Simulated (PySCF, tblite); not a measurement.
**C₃H₁₁BGeS: geometry, infrared bands and NMR shifts**

Wanted: the infrared bands and NMR shifts of C₃H₁₁BGeS (`CB(C)[CH2][GeH2][SH]`), by calculation.

Programs: tblite 0.8.0 and PySCF 2.14.0, with density-fitted response routines of our own. Each step states its level of theory. These are calculated values for one molecule in the gas phase, unless marked as measured. Atoms are numbered from 0 throughout.

## 1. The starting structure

17 atoms, charge 0, multiplicity 1; geometry from: force field or distance geometry start.

Bonds of the start (Å): C0–B1 1.60, B1–C2 1.57, B1–C3 1.60, C3–Ge4 1.93, Ge4–S5 2.20, C0–H6 1.10, C0–H7 1.11, C0–H8 1.11, C2–H9 1.12, C2–H10 1.10, C2–H11 1.11, C3–H12 1.10, C3–H13 1.11, Ge4–H14 1.56, Ge4–H15 1.55, S5–H16 1.41.

## 2. Relaxing the molecule with GFN2-xTB

The job: settings as JSON, then the geometry in Å.

```
{"job": {"kind": "relax", "xc": "GFN2-xTB", "basis": "xTB"}, "charge": 0, "multiplicity": 1}
C     -0.805500    -1.132500     1.133800
B     -0.840600     0.015600     0.016900
C     -2.169000     0.524700    -0.647400
C      0.449600     0.081000    -0.924700
Ge     1.856700     1.044400    -0.028300
S      3.165100    -0.220300     1.210300
H     -1.695200    -1.776900     1.100500
H      0.092700    -1.769400     0.975600
H     -0.713000    -0.693300     2.152700
H     -1.898400     1.486500    -1.147400
H     -2.989800     0.698800     0.071600
H     -2.430200    -0.209500    -1.436800
H      0.693000    -0.972900    -1.149800
H      0.200400     0.604500    -1.867800
H      1.191300     2.090800     0.915300
H      2.665700     1.788200    -1.123000
H      3.220400    -1.547500     0.738500
```

The run is started by

```bash
OMP_NUM_THREADS=1 python probes_run.py task.json out
```

The driver reads the jobs from task.json and runs them one after another.

What it wrote:

```text
step      E/eV     max force
  0    -501.23393    1.870
  1    -501.41222    1.346
  2    -501.57263    0.741
  3    -501.61337    0.682
  4    -501.68721    0.565
  5    -501.72192    0.522
  6    -501.77266    0.470
  7    -501.79999    0.344
  8    -501.81885    0.287
  9    -501.82950    0.252
 10    -501.84290    0.336
 11    -501.85435    0.385
 12    -501.86553    0.341
 13    -501.87681    0.249
 14    -501.88658    0.224
 15    -501.89331    0.181
 16    -501.89829    0.160
 17    -501.90256    0.140
 18    -501.90646    0.151
 19    -501.90983    0.170
 20    -501.91242    0.121
 21    -501.91426    0.118
 22    -501.91570    0.103
 23    -501.91700    0.123
 24    -501.91823    0.122
 25    -501.91930    0.084
 26    -501.92019    0.066
 27    -501.92107    0.096
 28    -501.92214    0.121
 29    -501.92332    0.107
 30    -501.92436    0.090
 31    -501.92518    0.085
 32    -501.92588    0.093
 33    -501.92670    0.078
 34    -501.92759    0.094
 35    -501.92830    0.080
 36    -501.92884    0.059
 37    -501.92937    0.073
 38    -501.92984    0.064
 39    -501.93027    0.050
 40    -501.93068    0.043
 41    -501.93114    0.060
 42    -501.93173    0.076
 43    -501.93245    0.076
 44    -501.93315    0.066
 45    -501.93377    0.064
 46    -501.93443    0.076
 47    -501.93509    0.087
 48    -501.93579    0.075
 49    -501.93659    0.080
 50    -501.93755    0.079
 51    -501.93817    0.067
 52    -501.93884    0.042
 53    -501.93920    0.043
 54    -501.93942    0.046
 55    -501.93972    0.069
 56    -501.94022    0.065
 57    -501.94090    0.112
 58    -501.94162    0.081
 59    -501.94219    0.052
 60    -501.94243    0.042
 61    -501.94274    0.063
 62    -501.94329    0.080
 63    -501.94390    0.067
 64    -501.94443    0.044
 65    -501.94484    0.044
 66    -501.94527    0.071
 67    -501.94589    0.103
 68    -501.94658    0.104
 69    -501.94700    0.116
 70    -501.94747    0.041
 71    -501.94781    0.041
 72    -501.94849    0.055
 73    -501.94916    0.067
 74    -501.95021    0.063
 75    -501.95091    0.049
 76    -501.95144    0.058
 77    -501.95206    0.066
 78    -501.95282    0.060
 79    -501.95365    0.072
 80    -501.95457    0.064
 81    -501.95546    0.066
 82    -501.95621    0.059
 83    -501.95684    0.068
 84    -501.95754    0.058
 85    -501.95877    0.076
 86    -501.96005    0.087
 87    -501.96169    0.073
 88    -501.96303    0.095
 89    -501.96401    0.096
 90    -501.96493    0.155
 91    -501.96650    0.103
 92    -501.96818    0.057
 93    -501.96936    0.062
 94    -501.97030    0.051
 95    -501.97071    0.079
 96    -501.97110    0.040
 97    -501.97125    0.029
 98    -501.97143    0.027
 99    -501.97150    0.031
100    -501.97162    0.034
101    -501.97173    0.031
102    -501.97186    0.024
103    -501.97197    0.023
104    -501.97208    0.027
105    -501.97219    0.031
106    -501.97237    0.030
107    -501.97268    0.040
108    -501.97315    0.049
109    -501.97364    0.045
110    -501.97405    0.035
111    -501.97430    0.027
112    -501.97446    0.029
113    -501.97463    0.034
114    -501.97482    0.041
115    -501.97505    0.041
116    -501.97535    0.048
117    -501.97569    0.048
118    -501.97612    0.047
119    -501.97656    0.049
120    -501.97704    0.045
121    -501.97741    0.066
122    -501.97768    0.030
123    -501.97787    0.030
124    -501.97812    0.035
125    -501.97839    0.043
126    -501.97879    0.051
127    -501.97926    0.056
128    -501.97984    0.053
129    -501.98040    0.061
130    -501.97722    0.328
131    -501.98085    0.038
132    -501.98098    0.032
133    -501.98130    0.028
134    -501.98139    0.032
135    -501.98161    0.018
136    -501.98167    0.022
137    -501.98178    0.023
138    -501.98187    0.025
139    -501.98196    0.021
140    -501.98204    0.022
141    -501.98211    0.024
142    -501.98219    0.024
143    -501.98226    0.019
144    -501.98231    0.016
145    -501.98235    0.015
146    -501.98239    0.015
147    -501.98245    0.018
148    -501.98255    0.025
149    -501.98268    0.035
150    -501.98283    0.038
151    -501.98298    0.028
152    -501.98313    0.027
153    -501.98326    0.026
154    -501.98339    0.034
155    -501.98350    0.037
156    -501.98362    0.031
157    -501.98375    0.023
158    -501.98388    0.025
159    -501.98398    0.026
160    -501.98405    0.020
161    -501.98411    0.017
162    -501.98415    0.012
163    -501.98417    0.010
164    -501.98418    0.009
```

The steps of the relaxation: (not every step is listed)

```
step  energy from step 0 (eV)  largest force (eV/Å)
   0                   0.0000                1.8699
   1                  -0.1783                1.3462
   2                  -0.3387                0.7405
   3                  -0.3794                0.6817
   4                  -0.4533                0.5647
   5                  -0.4880                0.5219
   6                  -0.5387                0.4701
   7                  -0.5661                0.3438
   8                  -0.5849                0.2867
  23                  -0.6831                0.1234
  38                  -0.6959                0.0637
  53                  -0.7053                0.0426
  68                  -0.7126                0.1037
  83                  -0.7229                0.0683
  98                  -0.7375                0.0271
 113                  -0.7407                0.0344
 128                  -0.7459                0.0531
 143                  -0.7483                0.0190
 158                  -0.7500                0.0255
 159                  -0.7500                0.0260
 160                  -0.7501                0.0203
 161                  -0.7502                0.0169
 162                  -0.7502                0.0117
 163                  -0.7502                0.0105
 164                  -0.7502                0.0094
```

Close pairs (by a distance rule), those that changed most:

```
   bond  before (Å)  after (Å)  change (Å)
 S5–H16       1.410      1.327      -0.083
 C3–Ge4       1.927      1.996      +0.069
Ge4–H14       1.558      1.510      -0.049
  B1–C3       1.599      1.566      -0.032
  C0–B1       1.602      1.574      -0.028
  C2–H9       1.117      1.090      -0.028
Ge4–H15       1.551      1.524      -0.027
  C0–H7       1.112      1.089      -0.024
```

The end geometry stands in the next job.

## 3. Infrared spectrum with GFN2-xTB

The job: settings as JSON, then the geometry in Å.

```
{"job": {"kind": "ir", "xc": "GFN2-xTB", "basis": "xTB"}, "charge": 0, "multiplicity": 1}
C     -0.808746    -1.503930     0.859869
B     -0.779510    -0.342549    -0.202679
C     -1.967124     0.687271    -0.304900
C      0.481313    -0.146355    -1.111304
Ge     1.736376     1.134663    -0.235054
S      2.432518     0.418018     1.737619
H     -1.807385    -1.758163     1.206375
H     -0.321754    -2.418601     0.525997
H     -0.252378    -1.164463     1.737106
H     -1.658747     1.657229    -0.694294
H     -2.476072     0.846730     0.643303
H     -2.719816     0.300917    -0.993298
H      1.051193    -1.059955    -1.293478
H      0.249641     0.301172    -2.077629
H      1.143101     2.497721     0.027919
H      2.954253     1.355432    -1.124885
H      2.736137    -0.793107     1.289425
```

What it wrote:

```text
mode    cm-1     km/mol
  1      34.4      0.10
  2      46.1      0.55
  3      70.3      0.41
  4      96.4      0.64
  5     105.1     21.42
  6     122.8      3.04
  7     154.2     25.30
  8     294.9      1.30
  9     308.7      0.55
 10     353.4      6.61
 11     387.7     30.13
 12     401.4     42.39
 13     541.1     25.67
 14     564.0      1.24
 15     642.5    242.59
 16     688.4      7.14
 17     730.8     45.14
 18     741.4     21.77
 19     760.9     91.79
 20     827.8    228.87
 21     860.3    171.07
 22     870.4     40.31
 23     888.3      5.66
 24     974.4     52.35
 25    1072.7    108.02
 26    1173.7    250.36
 27    1187.3    115.26
 28    1383.6     44.02
 29    1388.8     19.52
 30    1440.4      0.94
 31    1479.3      2.76
 32    1484.4      0.66
 33    1491.8      1.47
 34    1499.8      1.20
 35    1818.1    370.93
 36    1948.9    408.25
 37    2427.0    111.95
 38    2943.7     40.14
 39    2971.1     18.14
 40    2972.8     19.40
 41    2993.9     35.57
 42    3006.5     38.24
 43    3018.6     34.25
 44    3030.6     17.90
 45    3039.0     44.88
```

The strongest bands and the atoms that carry them (share of the mass-weighted mode):

```
cm⁻¹  km/mol                                atoms
 642   242.6                             H15 77 %
 828   228.9                   H14 50 %, H15 43 %
 860   171.1  B1 23 %, H11 15 %, H7 14 %, H8 13 %
1174   250.4                     B1 63 %, C3 10 %
1187   115.3                              B1 62 %
1818   370.9                             H15 91 %
1949   408.2                             H14 91 %
2427   112.0                             H16 97 %
```

## 4. Shielding tensors: PBE0/pcSseg-1

The job, as its differences from that of step 3:

```diff
@@ -1,2 +1,2 @@
-{"job": {"kind": "ir", "xc": "GFN2-xTB", "basis": "xTB"}, "charge": 0, "multiplicity": 1}
+{"job": {"kind": "nmr", "xc": "PBE0", "basis": "pcSseg-1"}, "charge": 0, "multiplicity": 1}
 C     -0.808746    -1.503930     0.859869
```

Method: GIAO PBE0/pcSseg-1 NMR shielding, non-relativistic, gas phase.

What it wrote:

```text
coarse grid: 61648 points
cycle   1  E = -2620.0629339696  dE = -3.674e-01  |g| = 1.007e+00  |ddm| = 3.653e+00
cycle   2  E = -2620.0133686024  dE =  4.957e-02  |g| = 1.087e+00  |ddm| = 1.379e+00
cycle   3  E = -2620.1823993828  dE = -1.690e-01  |g| = 8.815e-02  |ddm| = 8.672e-01
cycle   4  E = -2620.1837727374  dE = -1.373e-03  |g| = 3.248e-02  |ddm| = 1.152e-01
cycle   5  E = -2620.1840640449  dE = -2.913e-04  |g| = 4.475e-03  |ddm| = 3.386e-02
cycle   6  E = -2620.1840684878  dE = -4.443e-06  |g| = 1.844e-03  |ddm| = 6.454e-03
final grid: 128712 points
cycle   7  E = -2620.1840747130  dE =  2.987e-07  |g| = 2.228e-03  |ddm| = 5.065e-03
cycle   8  E = -2620.1840738790  dE =  8.340e-07  |g| = 2.876e-03  |ddm| = 5.389e-03
cycle   9  E = -2620.1840761071  dE = -2.228e-06  |g| = 2.102e-04  |ddm| = 2.983e-03
cycle  10  E = -2620.1840761161  dE = -8.954e-09  |g| = 1.651e-05  |ddm| = 2.147e-04
cycle  11  E = -2620.1840761162  dE = -7.276e-11  |g| = 4.712e-06  |ddm| = 2.090e-05
converged SCF energy = -2620.1840761162

GIAO shielding tensors (ppm)
atom      isotropic    diamagn.    paramagn.     s11        s22        s33       span
  0 C      168.878     253.095     -84.218    149.164    170.617    186.852     37.688
  1 B       15.956     188.103    -172.147    -39.497    -35.325    122.690    162.187
  2 C      172.091     252.744     -80.653    155.550    173.583    187.140     31.590
  3 C      158.036     256.851     -98.816    133.407    167.290    173.410     40.003
  4 Ge    1420.032    2756.500   -1336.468   1281.947   1433.470   1544.679    262.732
  5 S      763.013    1057.651    -294.638    656.945    721.744    910.351    253.406
  6 H       30.553      30.743      -0.190     26.406     28.973     36.281      9.875
  7 H       30.880      31.684      -0.804     26.595     30.103     35.941      9.346
  8 H       30.693      31.723      -1.030     25.942     30.482     35.653      9.711
  9 H       30.795      32.272      -1.477     26.552     31.445     34.388      7.835
 10 H       30.723      31.203      -0.480     27.441     29.047     35.681      8.240
 11 H       31.044      29.558       1.486     26.986     28.682     37.465     10.479
 12 H       30.296      33.255      -2.959     27.368     27.593     35.928      8.560
 13 H       30.273      32.517      -2.244     26.326     27.384     37.107     10.781
 14 H       27.169      29.744      -2.575     20.861     22.364     38.282     17.421
 15 H       26.422      28.487      -2.065     18.921     21.779     38.567     19.646
 16 H       32.084      30.953       1.131     24.013     28.912     43.327     19.314
```

Wall time 55 s (1 thread of Arm Neoverse N1, shared host); peak memory 0.98 GiB.

The references, computed at this level on geometries of the same kind, shield at (ppm): 1H TMS 31.72, 13C TMS 186.9, 11B BF3·OEt2 100.1, 33S CS2 504, 73Ge GeMe4 1331. Their shielding less the atom's gives the shift. The references are single molecules in the gas phase. Atoms listed in one row are averaged.

```
                   atoms                                environment  σ (ppm)  δ (ppm)
                      C3                 sp3 CH2 bonded to B and Ge    158.0     28.9
                  C0, C2                  methyl carbon bonded to B    170.5     16.4
                H14, H15     hydrogen on a germanium bonded to C, S    26.80     4.92
                H12, H13  hydrogen on an sp3 CH2 bonded to B and Ge    30.28     1.43
H6, H7, H8, H9, H10, H11    hydrogen on a methyl carbon bonded to B    30.78     0.94
                     H16          hydrogen on a sulfur bonded to Ge    32.08    -0.37
                      B1                        boron bonded to 3 C     16.0     84.1
                     Ge4              germanium bonded to C, S, 2 H     1420      -89
                      S5                     sulfur bonded to Ge, H      763     -259
```

Charges from the same density, by scheme (e):

```
 atoms  Mulliken    IAO  Hirshfeld  ESP fit
C0, C2     -0.49  -0.58      -0.20    -0.65
    B1      0.44   0.33       0.19     0.67
    C3     -0.65  -0.63      -0.22    -0.64
   Ge4      0.23   0.60       0.34     0.43
    S5     -0.29  -0.31      -0.14    -0.38
```

Mayer bond orders: C0–B1 1.08, B1–C2 1.06, B1–C3 0.98, C3–Ge4 0.94, Ge4–S5 1.06.

## 5. Outcome

| quantity | value |
| --- | --- |
| strongest single infrared mode (GFN2-xTB) | 1949 cm⁻¹, 408 km/mol |
| zero-point energy (GFN2-xTB) | 79.0 kcal/mol |
| 13C shifts against TMS (PBE0/pcSseg-1, means over atoms taken as alike) | 28.9, 16.4 ppm |
| 1H shifts against TMS (PBE0/pcSseg-1, means over atoms taken as alike) | 4.92, 1.43, 0.94, -0.37 ppm |
| 11B shifts against BF3·OEt2 (PBE0/pcSseg-1) | 84.1 ppm |
| 73Ge shifts against GeMe4 (PBE0/pcSseg-1) | -89 ppm |
| 33S shifts against CS2 (PBE0/pcSseg-1) | -259 ppm |

What this shows: Over 164 steps the energy fell by 0.750 eV; of the close pairs, S5–H16 changed most, 1.410 to 1.327 Å. All 45 modes are real, so the xTB geometry is a minimum. The strongest single mode, at 1949 cm⁻¹, moves mainly H14. GFN2-xTB is a fitted tight-binding method: band positions and strengths are rough. Its intensities can rank the bands wrongly. Spin-orbit coupling is left out, which matters for shieldings and couplings at and beside the heavy atoms.
